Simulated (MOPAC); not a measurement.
**C2H4AlCl (SMILES C=[CH][AlH][Cl]): MNDO**

What is the vertical ionisation energy of C2H4AlCl at MNDO? 

Program for the calculation: MOPAC 23.2.5.

11 further runs of the same task are left out: 11 set aside as unsound or not needed.

## Step 1: Starting point

The species is C2H4AlCl (8 atoms), meant as a singlet with charge 0. SMILES: `C=[CH][AlH][Cl]`. Geometry: optimised at MNDO. This is one conformer, not always the lowest.

Bond lengths: C1–C2 1.342 Å, C2–Al3 1.777 Å, Al3–Cl4 2.094 Å, C1–H5 1.090 Å, C1–H6 1.092 Å, C2–H7 1.100 Å, Al3–H8 1.399 Å. Angles: C1–C2–Al3 130.3°, C2–Al3–Cl4 120.2°, C1–C2–H7 116.8°, Al3–C2–H7 113.0°, C2–C1–H5 124.0°, C2–C1–H6 123.2°, C2–Al3–H8 124.3°, Cl4–Al3–H8 115.5°, H5–C1–H6 112.8°.

## Step 2: Vibrational wavenumbers at MNDO

Contents of job.mop:

```
force thermo(200,600,200) singlet mndo aux(precision=6) threads=1
frequencies of C2H4AlCl
C=[CH][AlH][Cl]
C     -0.329143 +1     1.349134 +1    -0.294132 +1
C      0.392943 +1     0.387737 +1     0.301069 +1
Al     0.258651 +1    -1.380790 +1     0.195560 +1
Cl    -1.217489 +1    -2.254799 +1    -1.004459 +1
H     -1.158979 +1     1.156419 +1    -0.974548 +1
H     -0.143810 +1     2.414652 +1    -0.144991 +1
H      1.204700 +1     0.717445 +1     0.966311 +1
H      1.091194 +1    -2.276131 +1     0.875710 +1
```

Started as:

```
$ mopac job.mop
```

job.out:

```text
MOPAC v23.2.5
MNDO CALCULATION RESULTS

 *  MNDO       - The MNDO Hamiltonian to be used
 *  SINGLET    - SPIN STATE DEFINED AS A SINGLET
 *  FORCE      - FORCE CALCULATION SPECIFIED
 *  THREADS=1  - MULTI-THREADING NOT USED
 *  AUX        - OUTPUT AUXILIARY INFORMATION
 *  THERMO     - THERMODYNAMIC QUANTITIES TO BE CALCULATED
force thermo(200,600,200) singlet mndo aux(precision=6) threads=1
 frequencies of C2H4AlCl
 C=[CH][AlH][Cl]
   ATOM   CHEMICAL          X               Y               Z
  NUMBER   SYMBOL      (ANGSTROMS)     (ANGSTROMS)     (ANGSTROMS)

     1       C         -0.32914300  *   1.34913400  *  -0.29413200  *
     2       C          0.39294300  *   0.38773700  *   0.30106900  *
     3      Al          0.25865100  *  -1.38079000  *   0.19556000  *
[... 4 lines of this table left out ...]
     8       H          1.09119400  *  -2.27613100  *   0.87571000  *

          CARTESIAN COORDINATES

    NO.       ATOM           X           Y           Z

     1         C         -0.3291      1.3491     -0.2941
     2         C          0.3929      0.3877      0.3011
     3        Al          0.2587     -1.3808      0.1956
[... 4 lines of this table left out ...]
     8         H          1.0912     -2.2761      0.8757

           Empirical Formula: C2 H4 Al Cl  =     8 atoms

      MOLECULAR POINT GROUP   :   Cs

 SINGLET STATE CALCULATION

      RHF CALCULATION, NO. OF DOUBLY OCCUPIED LEVELS = 11

          HEAT OF FORMATION =     -33.925965 KCALS/MOLE

          CARTESIAN COORDINATE DERIVATIVES

   NUMBER  ATOM         X            Y            Z

     1       C     -0.041859     0.003821     0.004595
     2       C      0.002378     0.085396     0.000921
     3      Al     -0.011826     0.003307     0.003469
[... 4 lines of this table left out ...]
     8       H      0.007624     0.005342    -0.000003

 DIPOLE           X         Y         Z       TOTAL
 POINT-CHG.     0.315    -2.344     0.009     2.365
 HYBRID        -0.555    -0.184    -0.001     0.585
 SUM           -0.240    -2.528     0.008     2.539

          GRADIENT NORM =   0.11324

          MOLECULAR WEIGHT =   90.49

          ROTATIONAL CONSTANTS IN CM(-1)

          A =    0.32278502   B =    0.08502713   C =    0.06729937

           PRINCIPAL MOMENTS OF INERTIA IN UNITS OF 10**(-40)*GRAM-CM**2

          A =       86.7226   B =      329.2214   C =      415.9438

          ORIENTATION OF MOLECULE IN FORCE CALCULATION

    NO.       ATOM         X         Y         Z

     1          C      -1.6718   -1.7109    0.0027
     2          C      -0.3302   -1.7109    0.0027
     3         Al       0.8181   -0.3550    0.0027
[... 4 lines of this table left out ...]
     8          H       2.2095   -0.5009    0.0070

    FIRST DERIVATIVES WILL BE USED IN THE CALCULATION OF SECOND DERIVATIVES

          ESTIMATED TIME TO COMPLETE CALCULATION =        0.19 SECONDS

    FOR POINT-GROUP Cs   THERE ARE   2 UNIQUE SYMMETRY FUNCTIONS.

 STEP:   1 TIME =     0.01 SECS, INTEGRAL =      0.01 TIME LEFT: 172799.99
 STEP:   2 TIME =     0.00 SECS, INTEGRAL =      0.01 TIME LEFT: 172799.99
 STEP:   3 TIME =     0.00 SECS, INTEGRAL =      0.01 TIME LEFT: 172799.99
 STEP:   4 TIME =     0.00 SECS, INTEGRAL =      0.01 TIME LEFT: 172799.99
 STEP:   5 TIME =     0.00 SECS, INTEGRAL =      0.01 TIME LEFT: 172799.99
 STEP:   6 TIME =     0.00 SECS, INTEGRAL =      0.02 TIME LEFT: 172799.98
 STEP:   7 TIME =     0.00 SECS, INTEGRAL =      0.02 TIME LEFT: 172799.98
 STEP:   8 TIME =     0.00 SECS, INTEGRAL =      0.02 TIME LEFT: 172799.98
 STEP:   9 TIME =     0.00 SECS, INTEGRAL =      0.03 TIME LEFT: 172799.97
 STEP:  10 TIME =     0.00 SECS, INTEGRAL =      0.03 TIME LEFT: 172799.97
 STEP:  11 TIME =     0.00 SECS, INTEGRAL =      0.04 TIME LEFT: 172799.96
 STEP:  12 TIME =     0.01 SECS, INTEGRAL =      0.04 TIME LEFT: 172799.96
 STEP:  13 TIME =     0.00 SECS, INTEGRAL =      0.05 TIME LEFT: 172799.95
 STEP:  14 TIME =     0.00 SECS, INTEGRAL =      0.05 TIME LEFT: 172799.95
 STEP:  15 TIME =     0.01 SECS, INTEGRAL =      0.06 TIME LEFT: 172799.94
 STEP:  16 TIME =     0.00 SECS, INTEGRAL =      0.06 TIME LEFT: 172799.94
 STEP:  17 TIME =     0.00 SECS, INTEGRAL =      0.06 TIME LEFT: 172799.94
 STEP:  18 TIME =     0.00 SECS, INTEGRAL =      0.06 TIME LEFT: 172799.94
 STEP:  19 TIME =     0.00 SECS, INTEGRAL =      0.06 TIME LEFT: 172799.94
 STEP:  20 TIME =     0.00 SECS, INTEGRAL =      0.07 TIME LEFT: 172799.93
 STEP:  21 TIME =     0.00 SECS, INTEGRAL =      0.07 TIME LEFT: 172799.93
 STEP:  22 TIME =     0.00 SECS, INTEGRAL =      0.07 TIME LEFT: 172799.93
 STEP:  23 TIME =     0.00 SECS, INTEGRAL =      0.08 TIME LEFT: 172799.92
 STEP:  24 TIME =     0.00 SECS, INTEGRAL =      0.08 TIME LEFT: 172799.92

(To convert to Hartree/Bohr^2, multiply by (10^(-21) x N x a0^2)/(4.184 x 627.51) =  0.0642)

           FORCE MATRIX IN MILLIDYNES/ANGSTROM

                  C  1       C  2      Al  3      Cl  4       H  5       H  6
 ------------------------------------------------------------------------------
     C    1  17.764182
     C    2   9.713094  15.460305
    Al    3   0.503386   2.766745   6.560134
    Cl    4   0.020330   0.209315   2.389233   2.666567
     H    5   5.763686   0.650917   0.050226   0.011160   6.466625
     H    6   5.710614   0.725592   0.093254   0.008490   0.584828   6.423727
     H    7   0.774575   5.528616   0.393080   0.024156   0.163611   0.098517
     H    8   0.028841   0.205586   2.478832   0.182598   0.005564   0.016180

                  H  7       H  8
 ------------------------------
     H    7   6.184908
     H    8   0.013783   2.599937

          HEAT OF FORMATION =     -33.925965 KCALS/MOLE

          ZERO POINT ENERGY      33.414 KCAL/MOL

           NORMAL COORDINATE ANALYSIS (Total motion = 1 Angstrom)

   Root No.       1         2         3         4         5         6         7         8

                 1 A"      1 A'      2 A'      2 A"      3 A'      3 A"      4 A'      5 A'

                  78.5     130.6     356.7     409.2     510.5     565.9     699.4     772.3

           1    0.0001    0.0182   -0.0668   -0.0000   -0.0590    0.0000   -0.0508    0.0241
[... 22 lines of this table left out ...]
          24   -0.1807    0.0001    0.0003    0.3309    0.0008    0.3931   -0.0012   -0.0012

   Root No.       9        10        11        12        13        14        15        16

                 4 A"      6 A'      5 A"      7 A'      8 A'      9 A'     10 A'     11 A'

                 979.5    1023.0    1130.2    1273.8    1458.2    1755.5    2119.7    3320.1

           1   -0.0000    0.0048    0.0001   -0.0285   -0.0165   -0.2464    0.0017   -0.0005
[... 22 lines of this table left out ...]
          24   -0.0268    0.0001    0.0015   -0.0001    0.0001   -0.0002    0.0017    0.0001

   Root No.      17        18

                12 A'     13 A'

                3375.7    3414.3

           1   -0.0060    0.0428
[... 22 lines of this table left out ...]
          24   -0.0000   -0.0000

           MASS-WEIGHTED COORDINATE ANALYSIS (NORMAL COORDINATES)

   Root No.       1         2         3         4         5         6         7         8

                 1 A"      1 A'      2 A'      2 A"      3 A'      3 A"      4 A'      5 A'

                  78.5     130.6     356.7     409.2     510.5     565.9     699.4     772.3

           1    0.0004    0.0650   -0.2936   -0.0002   -0.1425    0.0001   -0.2512    0.1183
[... 22 lines of this table left out ...]
          24   -0.2879    0.0002    0.0004    0.6324    0.0006    0.6374   -0.0017   -0.0017

   Root No.       9        10        11        12        13        14        15        16

                 4 A"      6 A'      5 A"      7 A'      8 A'      9 A'     10 A'     11 A'

                 979.5    1023.0    1130.2    1273.8    1458.2    1755.5    2119.7    3320.1

           1   -0.0000    0.0299    0.0007   -0.1442   -0.0853   -0.6797    0.0059   -0.0023
[... 22 lines of this table left out ...]
          24   -0.0420    0.0001    0.0022   -0.0002    0.0001   -0.0002    0.0018    0.0001

   Root No.      17        18

                12 A'     13 A'

                3375.7    3414.3

           1   -0.0327    0.2168
[... 22 lines of this table left out ...]
          24   -0.0001   -0.0001

          DESCRIPTION OF VIBRATIONS

 VIBRATION          1    1A"         ATOM PAIR     ENERGY CONTRIBUTION    RADIAL
 FREQUENCY            78.53         C 1 -- C 2         +31.3% (460.4%)      0.0%
 TRANSITION DIPOLE   0.0981         C 2 -- Al3         +21.8% (384.5%)      0.0%
 TRAVEL (Ang.)       0.7863         C 2 -- H 7         +13.7% (304.9%)      0.0%
 REDUCED MASS        1.3888         C 1 -- H 5         +12.8% (294.3%)      0.0%
 EFFECTIVE MASS    192.6682
 FORCE CONSTANT      0.0050

 VIBRATION          2    1A'         ATOM PAIR     ENERGY CONTRIBUTION    RADIAL
 FREQUENCY           130.58         C 1 -- Al3         +29.1% (545.3%)      0.4%
 TRANSITION DIPOLE   0.4059         C 1 -- C 2         +26.5% (520.6%)      0.0%
 TRAVEL (Ang.)       0.2883         C 1 -- H 5         +19.4% (445.8%)     79.9%
 REDUCED MASS        6.2115         C 1 -- H 6         +16.8% (414.2%)     96.1%
 EFFECTIVE MASS    204.4599
 FORCE CONSTANT      0.0624

 VIBRATION          3    2A'         ATOM PAIR     ENERGY CONTRIBUTION    RADIAL
 FREQUENCY           356.74         C 1 -- C 2         +23.9% (209.6%)      0.0%
 TRANSITION DIPOLE   0.6110         C 2 -- Al3         +21.9% (201.0%)      4.3%
 TRAVEL (Ang.)       0.2403         C 1 -- Al3         +15.0% (166.3%)    100.0%
 REDUCED MASS        3.2745         C 1 -- H 5         +14.6% (163.7%)     30.5%
 EFFECTIVE MASS     41.6643
 FORCE CONSTANT      0.2455

 VIBRATION          4    2A"         ATOM PAIR     ENERGY CONTRIBUTION    RADIAL
 FREQUENCY           409.23         C 1 -- H 6         +27.2% ( 90.8%)      0.0%
 TRANSITION DIPOLE   0.5066         C 1 -- H 5         +23.6% ( 84.7%)      0.0%
 TRAVEL (Ang.)       0.6623         Al3 -- H 8         +20.1% ( 78.2%)      0.0%
 REDUCED MASS        0.3756         C 2 -- H 7         +17.5% ( 72.8%)      0.0%
 EFFECTIVE MASS      2.8523
 FORCE CONSTANT      0.0371

 VIBRATION          5    3A'         ATOM PAIR     ENERGY CONTRIBUTION    RADIAL
 FREQUENCY           510.53         Al3 -- Cl4         +30.5% (102.4%)     94.8%
 TRANSITION DIPOLE   2.2462         C 2 -- Al3         +19.3% ( 81.5%)      6.7%
 TRAVEL (Ang.)       0.1047         C 1 -- Al3         +18.7% ( 80.2%)     22.2%
 REDUCED MASS       12.0534         Al3 -- H 8          +8.2% ( 53.0%)     63.2%
 EFFECTIVE MASS     32.1527
 FORCE CONSTANT      1.8510

 VIBRATION          6    3A"         ATOM PAIR     ENERGY CONTRIBUTION    RADIAL
 FREQUENCY           565.87         Al3 -- H 8         +28.5% ( 65.3%)      0.0%
 TRANSITION DIPOLE   1.3270         C 1 -- H 6         +22.7% ( 58.4%)      0.0%
 TRAVEL (Ang.)       0.3363         C 1 -- H 5         +15.0% ( 47.5%)      0.0%
 REDUCED MASS        1.0539         C 2 -- Al3         +12.7% ( 43.7%)      0.0%
 EFFECTIVE MASS      4.8613
 FORCE CONSTANT      0.1988

 VIBRATION          7    4A'         ATOM PAIR     ENERGY CONTRIBUTION    RADIAL
 FREQUENCY           699.43         C 2 -- Al3         +21.9% ( 82.7%)     97.7%
 TRANSITION DIPOLE   0.3649         Al3 -- H 8         +17.2% ( 73.3%)     14.8%
 TRAVEL (Ang.)       0.2710         C 1 -- C 2         +14.3% ( 66.7%)      5.3%
 REDUCED MASS        1.3129         C 1 -- Al3         +13.2% ( 64.1%)     96.1%
 EFFECTIVE MASS     10.1358         C 1 -- H 5         +10.2% ( 56.4%)      1.2%
 FORCE CONSTANT      0.3784         C 2 -- H 7         +10.1% ( 56.1%)     53.7%

 VIBRATION          8    5A'         ATOM PAIR     ENERGY CONTRIBUTION    RADIAL
 FREQUENCY           772.32         Al3 -- H 8         +27.5% ( 80.1%)      0.7%
 TRANSITION DIPOLE   1.8037         C 2 -- Al3         +23.7% ( 74.4%)     84.3%
 TRAVEL (Ang.)       0.1739         C 1 -- C 2         +11.2% ( 51.0%)      1.5%
 REDUCED MASS        2.8856         C 1 -- Al3         +10.3% ( 48.9%)     65.4%
 EFFECTIVE MASS     10.6016
 FORCE CONSTANT      1.0141

 VIBRATION          9    4A"         ATOM PAIR     ENERGY CONTRIBUTION    RADIAL
 FREQUENCY           979.49         C 2 -- H 7         +75.1% ( 81.1%)      0.0%
 TRANSITION DIPOLE   0.4404         C 1 -- H 5         +13.3% ( 34.1%)      0.0%
 TRAVEL (Ang.)       0.3146         C 2 -- Al3          +4.5% ( 19.9%)      0.0%
 REDUCED MASS        0.6957         C 1 -- C 2          +4.5% ( 19.8%)      0.0%
 EFFECTIVE MASS      2.0056
 FORCE CONSTANT      0.3932

 VIBRATION         10    6A'         ATOM PAIR     ENERGY CONTRIBUTION    RADIAL
 FREQUENCY          1022.98         C 1 -- H 5         +29.3% ( 73.5%)      7.7%
 TRANSITION DIPOLE   0.5811         C 1 -- H 6         +28.1% ( 72.0%)     10.8%
 TRAVEL (Ang.)       0.3923         C 2 -- H 7         +16.0% ( 54.3%)     14.9%
 REDUCED MASS        0.4283         C 1 -- C 2         +13.1% ( 49.1%)      0.1%
 EFFECTIVE MASS      3.6575
 FORCE CONSTANT      0.2641

 VIBRATION         11    5A"         ATOM PAIR     ENERGY CONTRIBUTION    RADIAL
 FREQUENCY          1130.17         C 1 -- H 6         +43.1% ( 66.5%)      0.0%
 TRANSITION DIPOLE   0.1170         C 1 -- H 5         +38.7% ( 63.0%)      0.0%
 TRAVEL (Ang.)       0.2367         C 1 -- C 2          +9.4% ( 31.0%)      0.0%
 REDUCED MASS        1.0650         C 1 -- Al3          +6.6% ( 26.0%)      0.0%
 EFFECTIVE MASS      3.0438
 FORCE CONSTANT      0.8015

 VIBRATION         12    7A'         ATOM PAIR     ENERGY CONTRIBUTION    RADIAL
 FREQUENCY          1273.85         C 2 -- H 7         +53.8% ( 84.7%)      4.0%
 TRANSITION DIPOLE   0.1438         C 1 -- C 2         +13.7% ( 42.7%)      0.6%
 TRAVEL (Ang.)       0.2598         C 1 -- H 6          +9.4% ( 35.4%)      8.1%
 REDUCED MASS        0.7844         C 1 -- H 5          +9.2% ( 34.9%)     37.5%
 EFFECTIVE MASS      3.3183
 FORCE CONSTANT      0.7499

 VIBRATION         13    8A'         ATOM PAIR     ENERGY CONTRIBUTION    RADIAL
 FREQUENCY          1458.22         C 1 -- H 6         +39.9% ( 57.6%)      0.4%
 TRANSITION DIPOLE   0.0674         C 1 -- H 5         +38.7% ( 56.8%)      0.6%
 TRAVEL (Ang.)       0.3070         C 2 -- Al3          +7.8% ( 25.6%)     63.9%
 REDUCED MASS        0.4906         C 2 -- H 7          +7.6% ( 25.1%)      3.4%
 EFFECTIVE MASS      1.6876
 FORCE CONSTANT      0.6146

 VIBRATION         14    9A'         ATOM PAIR     ENERGY CONTRIBUTION    RADIAL
 FREQUENCY          1755.54         C 1 -- C 2         +40.8% (101.1%)     99.8%
 TRANSITION DIPOLE   2.0780         C 1 -- Al3         +12.5% ( 55.9%)     75.4%
 TRAVEL (Ang.)       0.0843         C 1 -- H 5         +11.9% ( 54.6%)     13.4%
 REDUCED MASS        5.4033         C 2 -- Al3         +11.8% ( 54.5%)     52.4%
 EFFECTIVE MASS     11.9203         C 1 -- H 6         +11.8% ( 54.4%)     14.4%
 FORCE CONSTANT      9.8114         C 2 -- H 7         +11.1% ( 52.8%)      7.1%

 VIBRATION         15   10A'         ATOM PAIR     ENERGY CONTRIBUTION    RADIAL
 FREQUENCY          2119.68         Al3 -- H 8         +99.3% (100.0%)    100.0%
 TRANSITION DIPOLE   0.6913         C 1 -- Al3          +0.2% (  4.7%)     69.7%
 TRAVEL (Ang.)       0.1810         Al3 -- Cl4          +0.2% (  4.7%)     16.1%
 REDUCED MASS        0.9714         C 2 -- Al3          +0.2% (  4.7%)     35.1%
 EFFECTIVE MASS      1.3364
 FORCE CONSTANT      2.5716

 VIBRATION         16   11A'         ATOM PAIR     ENERGY CONTRIBUTION    RADIAL
 FREQUENCY          3320.06         C 2 -- H 7         +94.1% ( 98.1%)     99.9%
 TRANSITION DIPOLE   0.0832         C 1 -- H 5          +2.2% ( 15.0%)     98.2%
 TRAVEL (Ang.)       0.1537         C 1 -- H 6          +1.9% ( 14.1%)     97.6%
 REDUCED MASS        0.8594         C 1 -- C 2          +0.9% (  9.5%)     18.6%
 EFFECTIVE MASS      1.4044
 FORCE CONSTANT      5.5813

 VIBRATION         17   12A'         ATOM PAIR     ENERGY CONTRIBUTION    RADIAL
 FREQUENCY          3375.66         C 1 -- H 6         +62.3% ( 81.2%)     98.8%
 TRANSITION DIPOLE   0.2108         C 1 -- H 5         +32.2% ( 58.4%)     95.4%
 TRAVEL (Ang.)       0.1948         C 2 -- H 7          +3.5% ( 19.2%)    100.0%
 REDUCED MASS        0.5265         C 1 -- C 2          +1.0% ( 10.4%)      5.2%
 EFFECTIVE MASS      1.5352
 FORCE CONSTANT      3.5350

 VIBRATION         18   13A'         ATOM PAIR     ENERGY CONTRIBUTION    RADIAL
 FREQUENCY          3414.30         C 1 -- H 5         +64.9% ( 80.2%)     97.9%
 TRANSITION DIPOLE   0.0467         C 1 -- H 6         +33.2% ( 57.4%)     92.3%
 TRAVEL (Ang.)       0.1936         C 1 -- C 2          +0.9% (  9.4%)     97.0%
 REDUCED MASS        0.5270         C 1 -- Al3          +0.9% (  9.4%)     56.2%
 EFFECTIVE MASS      1.3061
 FORCE CONSTANT      3.6196

      SYMMETRY NUMBER FOR POINT-GROUP Cs  =  1

          SYSTEM IS A GROUND STATE

 C=[CH][AlH][Cl]
 frequencies of C2H4AlCl

          MOLECULE IS NOT LINEAR

          THERE ARE 18 GENUINE VIBRATIONS IN THIS SYSTEM
          THIS THERMODYNAMICS CALCULATION IS LIMITED TO
          MOLECULES WHICH HAVE NO INTERNAL ROTATIONS

                    CALCULATED THERMODYNAMIC PROPERTIES
                                          *
   TEMP. (K)   PARTITION FUNCTION   H.O.F.    ENTHALPY  HEAT CAPACITY ENTROPY
                                   KCAL/MOL   CAL/MOLE    CAL/K/MOL  CAL/K/MOL

 298.00  VIB.     0.1216D+02                  1768.1127    12.0454    10.8979
         ROT.     0.1229D+06                   888.2803     2.9808    26.2696
         INT.     0.1495D+07                  2656.3930    15.0262    37.1676
[... 19 lines of this table left out ...]
         TOT.                      -26.465   11597.4694    28.5097    93.5264

   *: NOTE: HEATS OF FORMATION ARE RELATIVE TO THE
            ELEMENTS IN THEIR STANDARD STATE AT 298K
              (=  Standard Enthalpy of Formation).

            Hvib:  Zero-point energy is not included.
                   frequencies of less than zero cm-1 are not included.
            Hrot = (3/2)RT
            Htra = (3/2)RT + pV = (5/2)RT

            Heat capacity is Cp, not Cv

           FORCE CONSTANT IN CARTESIAN COORDINATES (Millidynes/A)

    ATOM   CHEMICAL       X               Y               Z
   NUMBER   SYMBOL  FORCE CONSTANT  FORCE CONSTANT  FORCE CONSTANT

      1       C       14.788721        9.551518        2.362805
      2       C       13.348621        7.533553        1.742887
      3      Al        4.613650        4.526812        0.871585
[... 4 lines of this table left out ...]
      8       H        2.554533        0.332744        0.118371

 *                    *
 * JOB ENDED NORMALLY *
 *                    *

 TOTAL JOB TIME:             0.13 SECONDS

 == MOPAC DONE ==
```

It took 0.14 s on 1 thread of Intel Xeon Platinum 8259CL at 2.50GHz (Skylake/Cascade Lake), shared host.

(Continued in part 2 of 2.)
